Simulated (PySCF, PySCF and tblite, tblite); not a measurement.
# CH₈OSSi₂: conformers and averaged spectra, part 2 of 3

PySCF and tblite. Atoms count from 0.

## 4. Shieldings, conformer 1: PBE0/pcSseg-1

Job settings and geometry (Å):

```
{"job": {"xc": "PBE0", "basis": "pcSseg-1", "kind": "nmr", "pop": true}, "charge": 0, "multiplicity": 1}
C     -2.481320    -0.200803    -0.645329
O     -1.173099     0.234878    -0.445230
Si     0.028283    -0.549354     0.309297
Si     1.649873     1.048054     0.041221
S      3.497868     0.289496     0.863741
H     -2.494488    -1.130856    -1.217436
H     -2.981221    -0.373541     0.310050
H     -3.017679     0.570531    -1.198292
H      0.288158    -1.853134    -0.332001
H     -0.351431    -0.899450     1.687692
H      1.521917     2.280352     0.816323
H      1.987247     1.448592    -1.330219
H      3.521503    -0.864279     0.214722
```

The log of the run:

```text
coarse grid: 12008 points
cycle   1  E = -1094.6623093746  dE =  3.492e-01  |g| = 6.606e-01  |ddm| = 3.157e+00
cycle   2  E = -1094.5312551313  dE =  1.311e-01  |g| = 1.066e+00  |ddm| = 1.609e+00
cycle   3  E = -1094.7450754121  dE = -2.138e-01  |g| = 8.198e-02  |ddm| = 1.122e+00
cycle   4  E = -1094.7463006270  dE = -1.225e-03  |g| = 3.725e-02  |ddm| = 1.340e-01
cycle   5  E = -1094.7466635471  dE = -3.629e-04  |g| = 4.724e-03  |ddm| = 5.317e-02
cycle   6  E = -1094.7466682299  dE = -4.683e-06  |g| = 1.307e-03  |ddm| = 6.777e-03
final grid: 100992 points
cycle   7  E = -1094.7865739513  dE = -1.464e-05  |g| = 9.410e-03  |ddm| = 1.960e-02
cycle   8  E = -1094.7865609655  dE =  1.299e-05  |g| = 1.281e-02  |ddm| = 1.402e-02
cycle   9  E = -1094.7865897710  dE = -2.881e-05  |g| = 1.346e-03  |ddm| = 8.668e-03
cycle  10  E = -1094.7865901484  dE = -3.774e-07  |g| = 9.787e-05  |ddm| = 1.325e-03
cycle  11  E = -1094.7865901506  dE = -2.220e-09  |g| = 2.389e-05  |ddm| = 1.135e-04
cycle  12  E = -1094.7865901507  dE = -1.230e-10  |g| = 7.676e-06  |ddm| = 3.281e-05
converged SCF energy = -1094.7865901507

GIAO shielding tensors (ppm)
atom      isotropic    diamagn.    paramagn.     s11        s22        s33       span
  0 C      131.074     241.365    -110.291    103.172    103.873    186.178     83.005
  1 O      347.409     400.361     -52.952    301.374    356.984    383.870     82.496
  2 Si     375.709     881.385    -505.676    323.340    327.491    476.295    152.955
  3 Si     417.753     879.657    -461.904    375.622    420.677    456.960     81.338
  4 S      806.386    1056.575    -250.190    705.477    722.110    991.570    286.092
  5 H       28.220      28.284      -0.063     24.204     25.863     34.595     10.391
  6 H       28.174      28.188      -0.015     24.205     25.753     34.563     10.358
  7 H       27.816      27.669       0.147     23.433     25.521     34.493     11.060
  8 H       26.666      30.668      -4.002     23.653     25.829     30.517      6.864
  9 H       26.590      30.247      -3.657     23.685     25.552     30.531      6.846
 10 H       27.074      29.180      -2.106     23.476     25.817     31.929      8.454
 11 H       26.702      29.365      -2.663     21.927     25.796     32.383     10.455
 12 H       32.492      31.134       1.357     23.895     29.179     44.400     20.504
```

Wall time 19 s (1 thread of Intel Xeon Platinum 8488C, shared host).

This run: HOMO -7.08 eV, LUMO -0.75 eV; dipole 3.13 D.

The fields below are evaluated on a grid from the run's orbitals.

Frontier orbitals at PBE0/pcSseg-1, with the share of their density that lies nearest to each atom:

| orbital | energy (eV) | lies on |
| --- | --- | --- |
| HOMO | -7.08 | S4 71 %; H12 9 %; H11 7 % |
| LUMO | -0.75 | Si2, Si3 about 17 % each; 4 H atoms about 10 % each; O1 8 % |

ELF in a plane through or near 5 of the atoms.

Values, 10 rows by 14 columns:
```
0.00 0.00 0.00 0.00 0.00 0.00 0.00 0.00 0.00 0.00 0.00 0.00 0.00 0.00
0.00 0.00 0.00 0.00 0.00 0.00 0.01 0.02 0.00 0.00 0.00 0.00 0.00 0.00
0.00 0.00 0.02 0.12 0.03 0.00 0.48 0.74 0.17 0.00 0.00 0.00 0.00 0.00
0.00 0.05 0.27 0.87 0.38 0.02 0.72 0.88 0.29 0.01 0.08 0.01 0.00 0.00
0.01 0.43 0.72 0.28 0.48 0.31 0.16 0.63 0.41 0.30 0.57 0.04 0.00 0.00
0.01 0.65 0.95 0.71 0.71 0.19 0.96 0.37 0.32 0.43 0.32 0.11 0.00 0.00
0.00 0.20 0.66 0.31 0.15 0.60 0.37 0.23 0.88 0.26 1.00 0.92 0.00 0.00
0.00 0.00 0.01 0.02 0.24 0.41 0.11 0.01 0.20 0.03 0.98 0.70 0.00 0.00
0.00 0.00 0.00 0.00 0.02 0.03 0.01 0.00 0.00 0.00 0.00 0.00 0.00 0.00
0.00 0.00 0.00 0.00 0.00 0.00 0.00 0.00 0.00 0.00 0.00 0.00 0.00 0.00
```
The map spans 12.4 Å across and 8.7 Å up, centred on the molecule. Atoms in the plane (x, y in Å): C0 (2.5, -0.2), O1 (1.2, -0.4), Si2 (0.0, 0.6), Si3 (-1.8, -0.8), H7 (3.0, -1.2).

log10 of the density (e/Å³) in the same plane.

Values, 10 rows by 14 columns:
```
-4.0 -4.0 -4.0 -4.0 -4.0 -4.0 -4.0 -4.0 -4.0 -4.0 -4.0 -4.0 -4.0 -4.0
-4.0 -4.0 -3.9 -3.7 -3.8 -3.6 -2.9 -2.7 -3.0 -4.0 -4.0 -4.0 -4.0 -4.0
-4.0 -3.2 -2.3 -1.9 -2.2 -2.5 -1.5 -1.2 -1.9 -2.9 -3.3 -3.8 -4.0 -4.0
-3.4 -2.2 -1.1 -0.5 -1.1 -1.8 -0.7 -0.3 -1.1 -1.9 -1.9 -2.6 -4.0 -4.0
-2.9 -1.6 -0.2  0.3 -0.5 -0.9 -0.3  1.0 -0.6 -0.7 -0.5 -1.7 -3.4 -4.0
-2.9 -1.6 -0.3  0.0 -0.2  0.2 -0.3 -0.3  1.2  0.3  0.2 -1.2 -3.1 -4.0
-3.5 -2.2 -1.3 -1.0 -0.5  0.8 -0.8 -0.9  0.0 -0.5  0.1 -1.1 -3.0 -4.0
-4.0 -3.4 -2.5 -2.0 -1.1 -0.8 -1.6 -2.1 -1.7 -1.8 -1.3 -1.9 -3.5 -4.0
-4.0 -4.0 -3.8 -2.9 -2.3 -2.2 -2.7 -3.5 -4.0 -3.5 -3.2 -3.6 -4.0 -4.0
-4.0 -4.0 -4.0 -3.9 -3.4 -3.3 -3.7 -4.0 -4.0 -4.0 -4.0 -4.0 -4.0 -4.0
```
The map spans 12.4 Å across and 8.7 Å up, centred on the molecule. Atoms in the plane (x, y in Å): C0 (2.5, -0.2), O1 (1.2, -0.4), Si2 (0.0, 0.6), Si3 (-1.8, -0.8), H7 (3.0, -1.2).

On the surface of density 0.002 e/bohr³ the electrostatic potential runs from -1.06 V near S4 to 1.38 V near H12.

## 5. Shieldings, conformer 2: PBE0/pcSseg-1

Job settings and geometry (Å):

```
{"job": {"xc": "PBE0", "basis": "pcSseg-1", "kind": "nmr", "pop": false}, "charge": 0, "multiplicity": 1}
C     -2.598531    -0.199193     0.574775
O     -1.233377    -0.374665     0.359602
Si    -0.075441     0.761755     0.414999
Si     1.693590    -0.600385    -0.073496
S      3.403896     0.718577    -0.057348
H     -3.090300    -1.165497     0.461430
H     -2.783819     0.184903     1.580008
H     -3.015107     0.505294    -0.148085
H     -0.053233     1.424361     1.729582
H     -0.357041     1.844318    -0.542267
H      1.745347    -1.240507    -1.393308
H      2.048283    -1.661056     0.876991
H      4.311344    -0.197419    -0.347372
```

The log of the run:

```text
coarse grid: 12008 points
cycle   1  E = -1094.6626361806  dE =  3.526e-01  |g| = 6.564e-01  |ddm| = 3.162e+00
cycle   2  E = -1094.5370451728  dE =  1.256e-01  |g| = 1.053e+00  |ddm| = 1.572e+00
cycle   3  E = -1094.7437087994  dE = -2.067e-01  |g| = 8.224e-02  |ddm| = 1.095e+00
cycle   4  E = -1094.7449832223  dE = -1.274e-03  |g| = 3.485e-02  |ddm| = 1.323e-01
cycle   5  E = -1094.7452905853  dE = -3.074e-04  |g| = 4.859e-03  |ddm| = 5.166e-02
cycle   6  E = -1094.7452956843  dE = -5.099e-06  |g| = 1.292e-03  |ddm| = 7.404e-03
final grid: 100992 points
cycle   7  E = -1094.7852746093  dE = -1.358e-05  |g| = 9.165e-03  |ddm| = 1.849e-02
cycle   8  E = -1094.7852623724  dE =  1.224e-05  |g| = 1.249e-02  |ddm| = 1.362e-02
cycle   9  E = -1094.7852895148  dE = -2.714e-05  |g| = 1.311e-03  |ddm| = 8.411e-03
cycle  10  E = -1094.7852898751  dE = -3.603e-07  |g| = 1.110e-04  |ddm| = 1.326e-03
cycle  11  E = -1094.7852898778  dE = -2.715e-09  |g| = 3.273e-05  |ddm| = 1.333e-04
cycle  12  E = -1094.7852898781  dE = -2.535e-10  |g| = 6.307e-06  |ddm| = 4.189e-05
converged SCF energy = -1094.7852898781

GIAO shielding tensors (ppm)
atom      isotropic    diamagn.    paramagn.     s11        s22        s33       span
  0 C      130.673     240.787    -110.114    102.733    103.131    186.155     83.422
  1 O      349.749     400.474     -50.724    301.346    359.194    388.707     87.360
  2 Si     370.081     880.765    -510.684    310.632    324.825    474.786    164.154
  3 Si     417.289     879.591    -462.302    369.183    427.238    455.445     86.262
  4 S      801.940    1056.631    -254.691    670.185    737.701    997.933    327.747
  5 H       27.774      27.572       0.203     23.393     25.486     34.444     11.052
  6 H       28.162      27.634       0.527     24.183     25.756     34.547     10.365
  7 H       28.162      28.032       0.130     24.184     25.756     34.547     10.363
  8 H       26.445      29.640      -3.195     23.360     25.576     30.400      7.040
  9 H       26.445      29.893      -3.448     23.360     25.575     30.401      7.041
 10 H       26.745      29.977      -3.232     22.454     25.651     32.129      9.674
 11 H       26.745      29.695      -2.950     22.456     25.651     32.128      9.673
 12 H       32.020      28.849       3.171     23.228     28.046     44.787     21.559
```

Wall time 11 s (1 thread of Intel Xeon Platinum 8488C, shared host).

This run: HOMO -7.12 eV, LUMO -0.84 eV; dipole 2.28 D.

## 6. Shieldings, conformer 3: PBE0/pcSseg-1

Job settings and geometry (Å):

```
{"job": {"xc": "PBE0", "basis": "pcSseg-1", "kind": "nmr", "pop": false}, "charge": 0, "multiplicity": 1}
C      2.287733     0.440019    -0.065956
O      1.462194    -0.539440    -0.609235
Si    -0.115611    -0.482489    -0.981834
Si    -1.332581    -0.003132     0.922907
S     -3.456819    -0.143692     0.555532
H      3.277729     0.005976     0.078858
H      2.369262     1.296152    -0.740179
H      1.903706     0.787883     0.897514
H     -0.247924    -1.841691    -1.497581
H     -0.365923     0.496428    -2.052783
H     -1.251889     1.367345     1.434273
H     -1.088011    -0.866834     2.085613
H     -3.446255    -1.323960    -0.044856
```

The log of the run:

```text
coarse grid: 12008 points
cycle   1  E = -1094.6578153566  dE =  3.413e-01  |g| = 6.728e-01  |ddm| = 3.160e+00
cycle   2  E = -1094.5094248283  dE =  1.484e-01  |g| = 1.110e+00  |ddm| = 1.721e+00
cycle   3  E = -1094.7442835746  dE = -2.349e-01  |g| = 8.299e-02  |ddm| = 1.227e+00
cycle   4  E = -1094.7455067210  dE = -1.223e-03  |g| = 3.872e-02  |ddm| = 1.389e-01
cycle   5  E = -1094.7459031861  dE = -3.965e-04  |g| = 4.979e-03  |ddm| = 5.590e-02
cycle   6  E = -1094.7459087188  dE = -5.533e-06  |g| = 1.371e-03  |ddm| = 8.088e-03
final grid: 100992 points
cycle   7  E = -1094.7861012779  dE = -1.398e-05  |g| = 9.190e-03  |ddm| = 1.949e-02
cycle   8  E = -1094.7860880210  dE =  1.326e-05  |g| = 1.273e-02  |ddm| = 1.397e-02
cycle   9  E = -1094.7861161946  dE = -2.817e-05  |g| = 1.290e-03  |ddm| = 8.822e-03
cycle  10  E = -1094.7861165489  dE = -3.543e-07  |g| = 1.123e-04  |ddm| = 1.331e-03
cycle  11  E = -1094.7861165517  dE = -2.813e-09  |g| = 2.952e-05  |ddm| = 1.402e-04
cycle  12  E = -1094.7861165519  dE = -2.162e-10  |g| = 9.730e-06  |ddm| = 4.570e-05
converged SCF energy = -1094.7861165519

GIAO shielding tensors (ppm)
atom      isotropic    diamagn.    paramagn.     s11        s22        s33       span
  0 C      132.297     244.559    -112.262    105.777    107.109    184.007     78.230
  1 O      345.697     396.318     -50.621    274.664    373.516    388.912    114.249
  2 Si     375.562     880.338    -504.776    320.386    337.797    468.503    148.117
  3 Si     420.211     880.176    -459.965    372.793    425.491    462.349     89.555
  4 S      819.211    1056.447    -237.236    716.346    733.023   1008.264    291.918
  5 H       27.739      27.795      -0.057     23.447     25.504     34.265     10.818
  6 H       28.158      29.006      -0.848     24.512     25.599     34.363      9.850
  7 H       28.386      30.599      -2.213     23.898     27.348     33.912     10.014
  8 H       26.575      30.163      -3.588     22.643     26.210     30.873      8.230
  9 H       26.477      29.794      -3.317     22.939     25.924     30.567      7.628
 10 H       26.941      29.656      -2.715     23.216     25.911     31.696      8.480
 11 H       26.741      29.667      -2.926     21.785     25.952     32.486     10.701
 12 H       32.521      30.507       2.014     23.755     29.063     44.746     20.991
```

Run time: 11 s. Hardware: 1 thread of Intel Xeon Platinum 8488C, shared host.

Key values: HOMO -7.18 eV, LUMO -0.99 eV; dipole 1.86 D.

## 7. Shieldings, conformer 4: PBE0/pcSseg-1

Job settings and geometry (Å):

```
{"job": {"xc": "PBE0", "basis": "pcSseg-1", "kind": "nmr", "pop": false}, "charge": 0, "multiplicity": 1}
C     -1.954668     0.646640     0.562374
O     -1.488134    -0.667380     0.502858
Si    -0.346217    -1.336012    -0.429166
Si     1.721935    -0.341584    -0.153076
S      1.532843     1.800654    -0.475508
H     -2.595963     0.736170     1.439862
H     -1.130208     1.358657     0.645535
H     -2.534182     0.888639    -0.331498
H     -0.747817    -1.320385    -1.844285
H     -0.386685    -2.683202     0.122151
H      2.748603    -0.753060    -1.113251
H      2.355795    -0.423911     1.167549
H      2.820309     2.095261    -0.416365
```

The log of the run:

```text
coarse grid: 12008 points
cycle   1  E = -1094.6595066250  dE =  3.346e-01  |g| = 6.668e-01  |ddm| = 3.157e+00
cycle   2  E = -1094.5002909830  dE =  1.592e-01  |g| = 1.125e+00  |ddm| = 1.746e+00
cycle   3  E = -1094.7445797024  dE = -2.443e-01  |g| = 7.916e-02  |ddm| = 1.277e+00
cycle   4  E = -1094.7456773683  dE = -1.098e-03  |g| = 3.378e-02  |ddm| = 1.195e-01
cycle   5  E = -1094.7459555843  dE = -2.782e-04  |g| = 5.800e-03  |ddm| = 5.086e-02
cycle   6  E = -1094.7459641304  dE = -8.546e-06  |g| = 1.150e-03  |ddm| = 9.553e-03
final grid: 100992 points
cycle   7  E = -1094.7858793207  dE = -1.465e-05  |g| = 8.942e-03  |ddm| = 1.871e-02
cycle   8  E = -1094.7858666792  dE =  1.264e-05  |g| = 1.237e-02  |ddm| = 1.324e-02
cycle   9  E = -1094.7858934499  dE = -2.677e-05  |g| = 1.312e-03  |ddm| = 8.547e-03
cycle  10  E = -1094.7858938119  dE = -3.620e-07  |g| = 1.190e-04  |ddm| = 1.320e-03
cycle  11  E = -1094.7858938149  dE = -3.057e-09  |g| = 3.142e-05  |ddm| = 1.343e-04
cycle  12  E = -1094.7858938152  dE = -2.260e-10  |g| = 8.146e-06  |ddm| = 4.395e-05
converged SCF energy = -1094.7858938152

GIAO shielding tensors (ppm)
atom      isotropic    diamagn.    paramagn.     s11        s22        s33       span
  0 C      131.926     245.177    -113.251    104.490    107.362    183.926     79.436
  1 O      350.649     394.949     -44.300    280.392    380.091    391.464    111.073
  2 Si     378.248     879.270    -501.023    315.100    345.963    473.681    158.581
  3 Si     417.798     880.057    -462.259    389.394    406.028    457.971     68.577
  4 S      791.930    1058.281    -266.351    673.114    707.674    995.003    321.889
  5 H       27.787      28.066      -0.279     23.579     25.597     34.186     10.606
  6 H       27.820      30.835      -3.015     22.009     29.242     32.208     10.199
  7 H       28.064      29.025      -0.961     24.852     25.359     33.979      9.126
  8 H       26.259      28.964      -2.705     22.571     25.115     31.092      8.521
  9 H       26.433      28.984      -2.551     22.610     25.238     31.450      8.840
 10 H       27.094      29.059      -1.966     22.847     25.563     32.871     10.023
 11 H       26.753      29.485      -2.732     22.496     25.033     32.730     10.235
 12 H       31.556      29.792       1.764     22.589     27.374     44.705     22.116
```

It took 11 s on 1 thread of Intel Xeon Platinum 8488C, shared host.

Key values: HOMO -7.27 eV, LUMO -0.91 eV; dipole 0.62 D.

[end of part 2 of 3]
